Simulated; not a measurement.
# PrSi2Pt: from a guess to a relaxed structure

Where does this trial cell of PrSi2Pt go when cell and atoms are let free?

Computed with an electronic-structure code (DFT PBE, scalar-relativistic, plane waves, PAW; 4f electrons in the core of a trivalent norm-conserving potential, unless a step's input says otherwise).

### 1 The system as given

Symmetry: P6/mmm, No. 191, hexagonal system. Conventional cell: a = 4.330 Å, b = 4.330 Å, c = 5.339 Å, α = 90.00°, β = 90.00°, γ = 120.00°. Pr (site symmetry 6/mmm) is surrounded by 6 Si at 2.50 Å and 2 Pt at 2.67 Å. Si (site symmetry -6m2) has 3 Si at 2.50 Å and 3 Pr at 2.50 Å in its first shell of neighbours. Around Pt (site symmetry 6/mmm) lie 2 Pr at 2.67 Å.

As a file:

```cif
data_structure
_symmetry_space_group_name_H-M 'P6/mmm'
_symmetry_Int_Tables_number 191
_cell_length_a 4.3295
_cell_length_b 4.3295
_cell_length_c 5.3386
_cell_angle_alpha 90.000
_cell_angle_beta 90.000
_cell_angle_gamma 120.000
_cell_volume 86.66
loop_
_atom_site_label
_atom_site_type_symbol
_atom_site_symmetry_multiplicity
_atom_site_Wyckoff_symbol
_atom_site_fract_x
_atom_site_fract_y
_atom_site_fract_z
_atom_site_occupancy
Pr1 Pr 1 a 0.00000 0.00000 0.00000 1
Si1 Si 2 c 0.33333 0.66667 0.00000 1
Pt1 Pt 1 b 0.00000 0.00000 0.50000 1
```

The cell is invented: random cell by space group and Wyckoff sites (P6/mmm, No. 191). The dimensions are guesses.

### 2 The guess as it stands, on a coarse mesh

The input, input.yaml:

```yaml
crystal:
  lattice:
    - [4.32954004, 0.0, 0.0]
    - [-2.16477002, 3.74949166, 0.0]
    - [0.0, 0.0, 5.33855396]
  atoms:
    - { symbol: Pr, position: [0.0, 0.0, 0.0] }
    - { symbol: Si, position: [0.33333333, 0.66666667, 0.0] }
    - { symbol: Si, position: [0.66666667, 0.33333333, 0.0] }
    - { symbol: Pt, position: [0.0, 0.0, 0.5] }
basis:
  ecutwfc: 660
kpoints:
  mp_grid: { grid: [6, 6, 4] }
hamiltonian:
  xc: pbe
  pseudopotentials:
    kind: paw
    paw: { Pr: "pseudopotentials/pbe/nc/lanthanide_3plus/Pr.nc.paw" }
scf:
  occupations: { method: gaussian, width: 0.1 }
  lower_state_search: "off"
output:
  forces: true
  stress: true
  eigenvalues: true
```

Command:

```
dft run input.yaml --threads 1 --pin off --max-ram 2560MiB --backend cpu --events-out ev --progress --plain --runs-dir out
```

What it wrote (excerpt; [...] marks lines left out):

```text
Warning: RAYON_NUM_THREADS=1 ignored (pool sized by the plan → 1); use --threads N
Pr: read from a norm-conserving record beside PAW files; such a site has no one-centre terms, and under a hybrid no exact exchange with its core (scaled_semilocal), whatever hamiltonian.pseudopotentials.frozen_core_exchange says
[...]
Pseudopotentials: kind: paw
Pseudopotential: Pr, nc, valence charge 11, recommended cutoff 653.07327 eV (normal), <dir>
Pseudopotential: Si, paw, valence charge 4, recommended cutoff 420 eV (normal), Si.paw
Pseudopotential: Pt, paw, valence charge 18, recommended cutoff 420 eV (normal), Pt.paw
Functional definition: PBE
[...]
Crystal: 4 atoms, lattice volume = 86.664 Å³
[...]
SCF converged after 10 iterations
Free energy (F): -14789.921342 eV
[...]
E sigma→0 (E₀):  -14789.914631 eV
Entropy (-TS):   -0.013422 eV (-3.355 meV/atom)
Fermi energy:    10.633601 eV
[...]
--- Forces (eV/Å), atoms counted from 1 ---
  atom   1  Pr     0.00000000    -0.00000000     0.00000000
  atom   2  Si     0.00000000     0.00000000     0.00000000
  atom   3  Si     0.00000000     0.00000000     0.00000000
  atom   4  Pt    -0.00000000     0.00000000     0.00000000
[...]
--- Stress (GPa, compression-positive) ---
       40.438347       0.000000       0.000000
       -0.000000      40.438347       0.000000
        0.000000       0.000000       3.752124
  P = ⅓ Tr σ = 28.2096 GPa (282.096 kbar)
--- Band table (eV; the first three rows and the last of 21) ---
[... band rows left out ...]
[...]
```

It took 9.6 s on 1 thread of Arm Neoverse N1, shared host; peak memory 0.39 GiB.

Read-out: pressure 28.2 GPa, largest force 0.00 eV/Å, gap on this mesh none (metal). A cheap, loose relaxation comes first.

[end of part 1 of 3]
